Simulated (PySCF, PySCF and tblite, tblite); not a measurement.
# C7H7O+: a path driven as rotation about a bond, and NMR exchange

Aim: the barrier and rate of rotation about a bond in C7H7O+ (`[H]/[O+]=C\c1ccccc1`), and what it does to NMR lines.

Programs: PySCF 2.14.0 with density-fitted response routines of our own, and tblite 0.8.0. All values are computed, except where a source is named. Atoms count from 0 throughout.

### Step 1. The starting structure

15 atoms, charge 1, multiplicity 1; geometry from: force field or distance geometry start.

Bonds of the start (Å): C1–C2 1.47, C1–H9 1.12, C2–C3 1.40, C2–C7 1.41, C3–C4 1.38, C3–H10 1.09, C4–C5 1.39, C4–H11 1.09, C5–C6 1.39, C5–H12 1.08, C6–C7 1.40, C6–H13 1.09, C7–H14 1.09, O0–C1 1.30, O0–H8 0.98.

### Step 2. GFN2-xTB relaxation, start minimum

What the job is given:

```
{"job": {"xc": "GFN2-xTB", "basis": "xTB", "kind": "relax"}, "charge": 1, "multiplicity": 1}
O      0.220700    -2.058700     1.485200
C     -0.128600    -0.806900     1.596600
C      0.196700     0.271100     0.651200
C      0.906700     0.041700    -0.537000
C      1.173600     1.091400    -1.392100
C      0.723500     2.379100    -1.103400
C      0.012800     2.621300     0.066200
C     -0.254800     1.573400     0.951800
H      0.725500    -2.267200     0.671200
H     -0.702200    -0.488600     2.499000
H      1.276500    -0.946800    -0.814500
H      1.730200     0.919400    -2.317600
H      0.935300     3.202600    -1.774500
H     -0.327900     3.626700     0.291400
H     -0.826600     1.799700     1.855400
```

Command:

```console
OMP_NUM_THREADS=1 python ens_run.py task.json out
```

One launch serves the whole session.

The log of the run:

```text
step      E/eV     max force
  0    -602.29418    2.456
  1    -602.41376    0.942
  2    -602.44482    0.641
  3    -602.46674    0.390
  4    -602.47175    0.189
  5    -602.47445    0.108
  6    -602.47516    0.081
  7    -602.47596    0.066
  8    -602.47639    0.043
  9    -602.47663    0.036
 10    -602.47672    0.031
 11    -602.47678    0.028
 12    -602.47685    0.020
 13    -602.47690    0.014
 14    -602.47691    0.011
 15    -602.47692    0.009
 16    -602.47693    0.009
 17    -602.47695    0.009
 18    -602.47696    0.010
 19    -602.47697    0.008
 20    -602.47698    0.006
 21    -602.47698    0.006
 22    -602.47699    0.006
 23    -602.47699    0.006
 24    -602.47700    0.009
 25    -602.47700    0.007
 26    -602.47700    0.004
 27    -602.47701    0.003
 28    -602.47701    0.003
 29    -602.47701    0.004
 30    -602.47701    0.004
 31    -602.47701    0.002
```

Gain 0.183 eV; displacement 0.03 Å root mean square.

### Step 3. Relaxed scan, rotation

What the job is given:

```
{"job": {"xc": "GFN2-xTB", "basis": "xTB", "coordinate": [["t", [3, 2, 1, 0], 0.25], ["t", [3, 2, 1, 9], 0.25], ["t", [7, 2, 1, 0], 0.25], ["t", [7, 2, 1, 9], 0.25]], "kind": "drive"}, "charge": 1, "multiplicity": 1}
O      0.200511    -1.992107     1.487235
C     -0.108111    -0.760760     1.561701
C      0.186693     0.267506     0.652531
C      0.914834     0.042520    -0.546112
C      1.174331     1.087450    -1.399288
C      0.724570     2.372739    -1.091532
C      0.008767     2.615350     0.079049
C     -0.261432     1.581912     0.945790
H      0.709435    -2.271023     0.699490
H     -0.673325    -0.515951     2.461828
H      1.270754    -0.946412    -0.800397
H      1.727142     0.917160    -2.310119
H      0.934590     3.186261    -1.769909
H     -0.332273     3.613955     0.303620
H     -0.815159     1.759693     1.855003
```

The log of the run:

```text
point  coordinate     E/eV
  0    -75.400     -602.44903
  1    -60.900     -602.36382
  2    -46.400     -602.21906
  3    -31.600     -602.02932
  4    -16.300     -601.83826
  5      0.100     -601.74227
  6     16.500     -601.84117
  7     31.900     -602.03216
  8     46.700     -602.22223
  9     61.200     -602.36629
 10     75.600     -602.44952
 11     90.100     -602.47509
```

The highest point is number 5, 16.3 kcal/mol above the first.

### Step 4. Nudged elastic band, leg 1

The job, as its differences from that of step 3:

```diff
@@ -1,2 +1,2 @@
-{"job": {"xc": "GFN2-xTB", "basis": "xTB", "coordinate": [["t", [3, 2, 1, 0], 0.25], ["t", [3, 2, 1, 9], 0.25], ["t", [7, 2, 1, 0], 0.25], ["t", [7, 2, 1, 9], 0.25]], "kind": "drive"}, "charge": 1, "multiplicity": 1}
+{"job": {"xc": "GFN2-xTB", "basis": "xTB", "kind": "neb"}, "charge": 1, "multiplicity": 1}
 O      0.200511    -1.992107     1.487235
```

The log of the run:

```text
image   E - E0 / eV
  0       0.0000
  1       0.1119
  2       0.4590
  3       0.7336
  4       0.4057
  5       0.0895
  6       0.0000
```

The highest point is number 3, 16.9 kcal/mol above the first.

### Step 5. Saddle search, leg 1

What the job is given:

```
{"job": {"xc": "GFN2-xTB", "basis": "xTB", "kind": "saddle"}, "charge": 1, "multiplicity": 1}
O      0.088018    -2.338373     1.905507
C     -0.656023    -1.691827     1.128114
C     -0.292160    -0.528795     0.362859
C      0.194700    -0.722939    -0.939954
C      0.545789     0.371367    -1.703945
C      0.404497     1.658952    -1.213107
C     -0.084603     1.849220     0.069075
C     -0.428208     0.771655     0.862795
H      1.009753    -2.017096     2.030757
H     -1.664793    -2.111622     1.031494
H      0.302154    -1.722055    -1.329669
H      0.935189     0.204611    -2.696821
H      0.670948     2.505077    -1.825247
H     -0.204918     2.846446     0.463119
H     -0.820345     0.925381     1.855023
```

The log of the run:

```text
step      E/eV     max force
  0    -601.74346   0.0325
  1    -601.74352   0.0480
  2    -601.74361   0.0022
lowest wavenumbers (cm-1): -335.9 108.9 132.5 313.0 344.2 440.4
```

Point group Cs; 1 imaginary mode, 336i cm⁻¹, carried by H9, H8, C1, O0. Steps downhill from it reached both ends.

### Step 6. Shieldings, start: revPBE/pcSseg-1

What the job is given:

```
{"job": {"kind": "nmr", "xc": "revPBE", "basis": "pcSseg-1", "pop": false}, "charge": 1, "multiplicity": 1}
O      0.200511    -1.992107     1.487235
C     -0.108111    -0.760760     1.561701
C      0.186693     0.267506     0.652531
C      0.914834     0.042520    -0.546112
C      1.174331     1.087450    -1.399288
C      0.724570     2.372739    -1.091532
C      0.008767     2.615350     0.079049
C     -0.261432     1.581912     0.945790
H      0.709435    -2.271023     0.699490
H     -0.673325    -0.515951     2.461828
H      1.270754    -0.946412    -0.800397
H      1.727142     0.917160    -2.310119
H      0.934590     3.186261    -1.769909
H     -0.332273     3.613955     0.303620
H     -0.815159     1.759693     1.855003
```

The log of the run:

```text
coarse grid: 13032 points
cycle   1  E = -345.6149025410  dE =  1.450e+00  |g| = 6.340e-01  |ddm| = 3.909e+00
cycle   2  E = -345.2404014010  dE =  3.745e-01  |g| = 1.351e+00  |ddm| = 1.799e+00
cycle   3  E = -345.6675613503  dE = -4.272e-01  |g| = 3.552e-01  |ddm| = 1.412e+00
cycle   4  E = -345.7008232536  dE = -3.326e-02  |g| = 1.324e-01  |ddm| = 4.548e-01
cycle   5  E = -345.7053872922  dE = -4.564e-03  |g| = 4.884e-02  |ddm| = 1.576e-01
cycle   6  E = -345.7058922326  dE = -5.049e-04  |g| = 1.738e-02  |ddm| = 6.270e-02
cycle   7  E = -345.7059614703  dE = -6.924e-05  |g| = 6.387e-03  |ddm| = 2.201e-02
cycle   8  E = -345.7059711752  dE = -9.705e-06  |g| = 1.267e-03  |ddm| = 5.880e-03
final grid: 127272 points
cycle   9  E = -345.7729455399  dE = -2.762e-05  |g| = 1.665e-02  |ddm| = 6.833e-02
cycle  10  E = -345.7726842433  dE =  2.613e-04  |g| = 3.840e-02  |ddm| = 4.885e-02
cycle  11  E = -345.7729980314  dE = -3.138e-04  |g| = 6.483e-03  |ddm| = 3.619e-02
cycle  12  E = -345.7730083513  dE = -1.032e-05  |g| = 1.599e-03  |ddm| = 6.842e-03
cycle  13  E = -345.7730089624  dE = -6.111e-07  |g| = 6.069e-04  |ddm| = 1.967e-03
cycle  14  E = -345.7730090759  dE = -1.136e-07  |g| = 2.045e-04  |ddm| = 7.408e-04
cycle  15  E = -345.7730090873  dE = -1.139e-08  |g| = 3.475e-05  |ddm| = 2.115e-04
cycle  16  E = -345.7730090876  dE = -2.456e-10  |g| = 1.540e-05  |ddm| = 4.517e-05
converged SCF energy = -345.7730090876

GIAO shielding tensors (ppm)
atom      isotropic    diamagn.    paramagn.     s11        s22        s33       span
  0 O       73.959     384.173    -310.214   -107.695     21.223    308.350    416.044
  1 C      -10.096     250.027    -260.123   -102.830    -25.957     98.500    201.330
  2 C       55.856     265.047    -209.190    -17.388     12.221    172.735    190.124
  3 C       51.021     253.956    -202.935    -54.089     23.747    183.403    237.492
  4 C       45.433     251.069    -205.636    -59.029     18.062    177.267    236.296
  5 C       24.331     252.570    -228.239    -84.783    -14.189    171.965    256.747
  6 C       44.531     251.936    -207.405    -59.775     17.433    175.936    235.711
  7 C       32.589     248.690    -216.101    -68.676      0.924    165.518    234.194
  8 H       21.127      31.868     -10.742     15.801     22.966     24.614      8.812
  9 H       22.849      28.868      -6.018     19.765     22.042     26.741      6.976
 10 H       23.481      33.810     -10.329     19.899     22.561     27.983      8.084
 11 H       23.257      29.617      -6.360     20.106     23.032     26.632      6.526
 12 H       22.749      28.164      -5.415     20.369     21.531     26.348      5.979
 13 H       23.211      28.098      -4.886     20.353     22.938     26.343      5.990
 14 H       23.310      31.227      -7.917     20.879     22.093     26.960      6.081
```

Wall time 31 s (1 thread of Arm Neoverse V1, shared host); peak memory 0.61 GiB.

Key values: HOMO -11.58 eV, LUMO -8.82 eV.

### Step 7. Shieldings, saddle of leg 1: revPBE/pcSseg-1

What the job is given:

```
{"job": {"kind": "nmr", "xc": "revPBE", "basis": "pcSseg-1", "pop": false}, "charge": 1, "multiplicity": 1}
O      0.079723    -2.322001     1.926212
C     -0.661042    -1.683170     1.140035
C     -0.284728    -0.544144     0.344654
C      0.213410    -0.725363    -0.953693
C      0.552704     0.376441    -1.713750
C      0.404241     1.659705    -1.213282
C     -0.088815     1.837335     0.069147
C     -0.436841     0.754203     0.851811
H      1.013244    -2.024397     2.019340
H     -1.686274    -2.069862     1.087122
H      0.323357    -1.721285    -1.351333
H      0.937786     0.221021    -2.710051
H      0.668683     2.512552    -1.816970
H     -0.207668     2.830487     0.474767
H     -0.827779     0.898478     1.845990
```

The log of the run:

```text
coarse grid: 13032 points
cycle   1  E = -345.5585844823  dE =  1.527e+00  |g| = 6.834e-01  |ddm| = 3.895e+00
cycle   2  E = -344.0469354301  dE =  1.512e+00  |g| = 2.052e+00  |ddm| = 2.767e+00
cycle   3  E = -345.5564885744  dE = -1.510e+00  |g| = 7.356e-01  |ddm| = 2.594e+00
cycle   4  E = -345.6668025562  dE = -1.103e-01  |g| = 1.652e-01  |ddm| = 5.732e-01
cycle   5  E = -345.6712283113  dE = -4.426e-03  |g| = 9.305e-02  |ddm| = 1.938e-01
cycle   6  E = -345.6733664657  dE = -2.138e-03  |g| = 2.882e-02  |ddm| = 1.371e-01
cycle   7  E = -345.6735263116  dE = -1.598e-04  |g| = 1.363e-02  |ddm| = 3.568e-02
cycle   8  E = -345.6735703078  dE = -4.400e-05  |g| = 4.303e-03  |ddm| = 1.568e-02
cycle   9  E = -345.6735750603  dE = -4.752e-06  |g| = 1.744e-03  |ddm| = 5.714e-03
final grid: 127272 points
cycle  10  E = -345.7401094887  dE = -1.477e-05  |g| = 1.705e-02  |ddm| = 6.320e-02
cycle  11  E = -345.7398558620  dE =  2.536e-04  |g| = 3.868e-02  |ddm| = 4.328e-02
cycle  12  E = -345.7401719408  dE = -3.161e-04  |g| = 4.843e-03  |ddm| = 2.809e-02
cycle  13  E = -345.7401766540  dE = -4.713e-06  |g| = 9.293e-04  |ddm| = 4.450e-03
cycle  14  E = -345.7401768512  dE = -1.973e-07  |g| = 4.722e-04  |ddm| = 1.479e-03
cycle  15  E = -345.7401769097  dE = -5.845e-08  |g| = 1.288e-04  |ddm| = 5.529e-04
cycle  16  E = -345.7401769138  dE = -4.171e-09  |g| = 2.857e-05  |ddm| = 1.344e-04
cycle  17  E = -345.7401769140  dE = -1.880e-10  |g| = 8.927e-06  |ddm| = 3.235e-05
converged SCF energy = -345.7401769140

GIAO shielding tensors (ppm)
atom      isotropic    diamagn.    paramagn.     s11        s22        s33       span
  0 O      -48.542     381.110    -429.652   -309.820    -81.835    246.028    555.848
  1 C      -65.846     255.030    -320.877   -242.309    -66.240    111.011    353.320
  2 C       51.241     268.633    -217.392    -29.015     58.805    123.933    152.948
  3 C       64.009     249.148    -185.140    -33.445     41.904    183.567    217.012
  4 C       51.351     252.217    -200.866    -56.700     24.752    186.001    242.701
  5 C       41.557     252.487    -210.929    -68.754     12.615    180.811    249.565
  6 C       51.336     252.217    -200.881    -56.706     24.685    186.028    242.734
  7 C       63.994     249.103    -185.109    -33.473     41.828    183.627    217.101
  8 H       19.382      30.579     -11.198     16.732     19.725     21.687      4.955
  9 H       20.051      26.562      -6.511     13.581     20.529     26.043     12.463
 10 H       24.324      31.646      -7.322     20.645     24.233     28.093      7.448
 11 H       23.338      29.333      -5.995     20.044     23.628     26.343      6.299
 12 H       23.179      29.322      -6.143     20.256     23.057     26.223      5.968
 13 H       23.338      29.331      -5.992     20.047     23.627     26.341      6.294
 14 H       24.319      31.639      -7.321     20.636     24.236     28.084      7.447
```

Wall time 32 s (1 thread of Arm Neoverse V1, shared host); peak memory 0.67 GiB.

This run: HOMO -11.05 eV, LUMO -9.50 eV.

### Step 8. The path in numbers

What the job is given:

```
{"job": {"smiles": "[OH+]=Cc1ccccc1", "charge": 1, "mult": 1, "motion": "rotation", "what": "aryl carbonyl or vinyl", "atoms": [2, 1], "drives": [{"terms": [["t", [3, 2, 1, 0], 0.25], ["t", [3, 2, 1, 9], 0.25], ["t", [7, 2, 1, 0], 0.25], ["t", [7, 2, 1, 9], 0.25]], "by": 180, "n": 12}], "study": "path", "level": {"kind": "nmr", "xc": "revPBE", "basis": "pcSseg-1"}, "fields": [60, 90, 250], "first": 5, "seed": 288, "kind": "path"}, "charge": 1, "multiplicity": 1}
O      0.200511    -1.992107     1.487235
C     -0.108111    -0.760760     1.561701
C      0.186693     0.267506     0.652531
C      0.914834     0.042520    -0.546112
C      1.174331     1.087450    -1.399288
C      0.724570     2.372739    -1.091532
C      0.008767     2.615350     0.079049
C     -0.261432     1.581912     0.945790
H      0.709435    -2.271023     0.699490
H     -0.673325    -0.515951     2.461828
H      1.270754    -0.946412    -0.800397
H      1.727142     0.917160    -2.310119
H      0.934590     3.186261    -1.769909
H     -0.332273     3.613955     0.303620
H     -0.815159     1.759693     1.855003
```

The log of the run:

```text
stationary points (kcal/mol above the start)
  n  kind          group   xTB      DFT    lowest mode
  0  minimum      Cs       0.00     0.00     101.8
  1  saddle       Cs      16.91    20.91    -335.9
  2  minimum      Cs       0.00     0.00     102.0

GFN2-xTB energies: T/K, barrier G, reaction G (kcal/mol), k forward, k back (1/s)
 150.00    16.00     0.00   3.07e-11    3.1e-11
 200.00    16.01     0.00   2.64e-05   2.67e-05
 250.00    16.05     0.00     0.0978     0.0986
 298.15    16.09     0.00       19.9         20
 350.00    16.16     0.00   1.19e+03    1.2e+03
 400.00    16.23     0.00   2.26e+04   2.27e+04
 500.00    16.41     0.01    1.4e+06   1.41e+06

revPBE/pcSseg-1 + D3(BJ) energies: T/K, barrier G, reaction G (kcal/mol), k forward, k back (1/s)
 150.00    19.99     0.00   4.65e-17   4.69e-17
 200.00    20.01     0.00   1.14e-09   1.15e-09
 250.00    20.04     0.00   3.15e-05   3.17e-05
 298.15    20.09     0.00     0.0235     0.0236
 350.00    20.15     0.00       3.82       3.84
 400.00    20.22     0.00        148        149
 500.00    20.40     0.00   2.51e+04   2.52e+04
```

Barriers by level (kcal/mol; entropies in cal/(mol K)). Zero-point and thermal terms come from xTB in every row. ΔG‡ leaves symmetry out; the rate counts equivalent paths (a factor of 2); effective ΔG‡, where given, is the barrier that would give that rate by Eyring's equation alone:

| level | ΔE‡ | with zero-point | ΔH‡ | ΔS‡ | ΔG‡ (298 K) | ΔE of reaction | k at 298 K (1/s) | effective ΔG‡ |
| --- | --- | --- | --- | --- | --- | --- | --- | --- |
| GFN2-xTB | 16.91 | 16.01 | 15.79 | -1.0 | 16.09 | 0.00 | 20 | 15.68 |
| revPBE/pcSseg-1 + D3(BJ) | 20.91 | 20.01 | 19.78 | -1.0 | 20.09 | 0.00 | 0.024 | 19.68 |

Sites that the driver pairs across this motion, and where their lines would merge (no couplings; faster rotations or exchange between molecules can average them sooner):

| nucleus | sites: shielding (ppm) | proton frequency (MHz) | spread (Hz) | coalescence (K) | lines at 298 K |
| --- | --- | --- | --- | --- | --- |
| ¹³C | C3: 51.0; C7: 32.6 | 60 | 278 | 424 | 2 |
| ¹³C | C3: 51.0; C7: 32.6 | 90 | 417 | 431 | 2 |
| ¹³C | C3: 51.0; C7: 32.6 | 250 | 1159 | 450 | 2 |
| ¹³C | C4: 45.4; C6: 44.5 | 60 | 14 | 376 | 2 |
| ¹³C | C4: 45.4; C6: 44.5 | 90 | 20 | 382 | 2 |
| ¹³C | C4: 45.4; C6: 44.5 | 250 | 57 | 397 | 2 |
| ¹H | H10: 23.48; H14: 23.31 | 60 | 10 | 372 | 2 |
| ¹H | H10: 23.48; H14: 23.31 | 90 | 15 | 378 | 2 |
| ¹H | H10: 23.48; H14: 23.31 | 250 | 43 | 393 | 2 |
| ¹H | H11: 23.26; H13: 23.21 | 60 | 3 | 353 | 2 |
| ¹H | H11: 23.26; H13: 23.21 | 90 | 4 | 359 | 2 |
| ¹H | H11: 23.26; H13: 23.21 | 250 | 11 | 374 | 2 |

### Step 9. Results

| quantity | value |
| --- | --- |
| barrier (revPBE/pcSseg-1 + D3(BJ)) | ΔE‡ 20.9, ΔG‡(298 K) 20.1 kcal/mol |
| barrier (GFN2-xTB) | ΔE‡ 16.9 kcal/mol |
| rate at 298 K | 0.024 s⁻¹ |
| end of the path | the start, renumbered or mirrored |
| coalescence of ¹³C C3 | 450 K at 250 MHz |

In words: The barrier is 20.9 kcal/mol at the DFT level (xTB: 16.9); with thermal terms and the count of paths the DFT value gives a rate of 0.024 s⁻¹ at 298 K. An error of 1.4 kcal/mol changes that rate tenfold. The ¹³C lines of C3 and its partners, 1159 Hz apart at 250 MHz, merge at 450 K, so by this path alone the exchange at 298 K is slow for them; other paths were not followed.
